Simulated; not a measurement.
**Sr2PbI4: one candidate of a structure search**

The task: take a trial cell of Sr2PbI4 to zero force and stress.

Method: DFT PBE+D3(BJ), scalar-relativistic, plane waves, PAW.

### 1 The structure to begin with

The structure is tetragonal, space group P-4m2 (No. 115). Conventional cell: a = 3.786 Å, b = 3.786 Å, c = 15.227 Å, α = 90.00°, β = 90.00°, γ = 90.00°. Sr (site symmetry 2mm) has 8 I at 3.24 Å in its first shell of neighbours. Pb (site symmetry -4m2) has 4 I at 2.95 Å in its first shell of neighbours. I (site symmetry 2mm) is surrounded by 4 Sr at 3.24 Å. I (site symmetry 2mm) is surrounded by 2 Pb at 2.95 Å and 4 Sr at 3.24 Å.

Structure file:

```
CELL_PARAMETERS angstrom
3.78598 0.00000 0.00000
0.00000 3.78598 0.00000
0.00000 0.00000 15.22725
ATOMIC_POSITIONS crystal
Sr 0.50000 0.00000 0.73186
Sr 0.00000 0.50000 0.26814
Pb 0.50000 0.50000 0.00000
I 0.00000 0.50000 0.61230
I 0.00000 0.50000 0.85141
I 0.50000 0.00000 0.14859
I 0.50000 0.00000 0.38770
```

The cell is invented: Pb between sheets of the LaI2 type, stage 2 (P-4m2, No. 115). Lengths come from tabulated atomic sizes and are only a guess.

### 2 Probe: one point on a coarse mesh

input.yaml

```yaml
crystal:
  lattice:
    - [3.78597688, 0.0, 0.0]
    - [0.0, 3.78597688, 0.0]
    - [0.0, 0.0, 15.22724827]
  atoms:
    - { symbol: Sr, position: [0.5, 0.0, 0.73185681] }
    - { symbol: Sr, position: [0.0, 0.5, 0.26814319] }
    - { symbol: Pb, position: [0.5, 0.5, 0.0] }
    - { symbol: I, position: [0.0, 0.5, 0.61229869] }
    - { symbol: I, position: [0.0, 0.5, 0.85141494] }
    - { symbol: I, position: [0.5, 0.0, 0.14858506] }
    - { symbol: I, position: [0.5, 0.0, 0.38770131] }
basis:
  ecutwfc: 420
kpoints:
  mp_grid: { grid: [4, 4, 1] }
hamiltonian:
  xc: pbe
  dispersion: d3bj
scf:
  occupations: { method: gaussian, width: 0.1 }
  lower_state_search: "off"
output:
  forces: true
  stress: true
  eigenvalues: true
```

On the command line:

```sh
$ dft run input.yaml --threads 1 --pin off --max-ram 2560MiB --backend cpu --events-out ev --progress --plain --runs-dir out
```

Output, shortened:

```text
[...]
SCF converged after 9 iterations
Free energy (F): -49054.494403 eV
[...]
E sigma→0 (E₀):  -49054.485349 eV
Entropy (-TS):   -0.018109 eV (-2.587 meV/atom)
Fermi energy:    10.728390 eV
[...]
--- Forces (eV/Å), atoms counted from 1 ---
  atom   1  Sr    -0.00000000     0.00000000    -0.40008596
  atom   2  Sr     0.00000000     0.00000000     0.40008596
  atom   3  Pb     0.00000000     0.00000000     0.00000000
  atom   4  I     -0.00000000     0.00000000    -0.65758197
  atom   5  I      0.00000000     0.00000000    -1.72152903
  atom   6  I     -0.00000000     0.00000000     1.72152903
  atom   7  I      0.00000000     0.00000000     0.65758197
[...]
--- Stress (GPa, compression-positive) ---
        8.698590       0.000000       0.000000
        0.000000       8.698590       0.000000
        0.000000       0.000000      12.221307
  P = ⅓ Tr σ = 9.8728 GPa (98.728 kbar)
--- Band table (eV; the first three rows and the last of 6) ---
[...]
```

Run time: 15 s. Hardware: 1 thread of Intel Xeon at 2.50GHz (Skylake/Cascade Lake), shared host; peak memory 0.46 GiB.

The probe gives pressure 9.9 GPa, largest force 1.72 eV/Å, gap on this mesh none (metal). A cheap, loose relaxation comes first.

(Continued in part 2 of 4.)
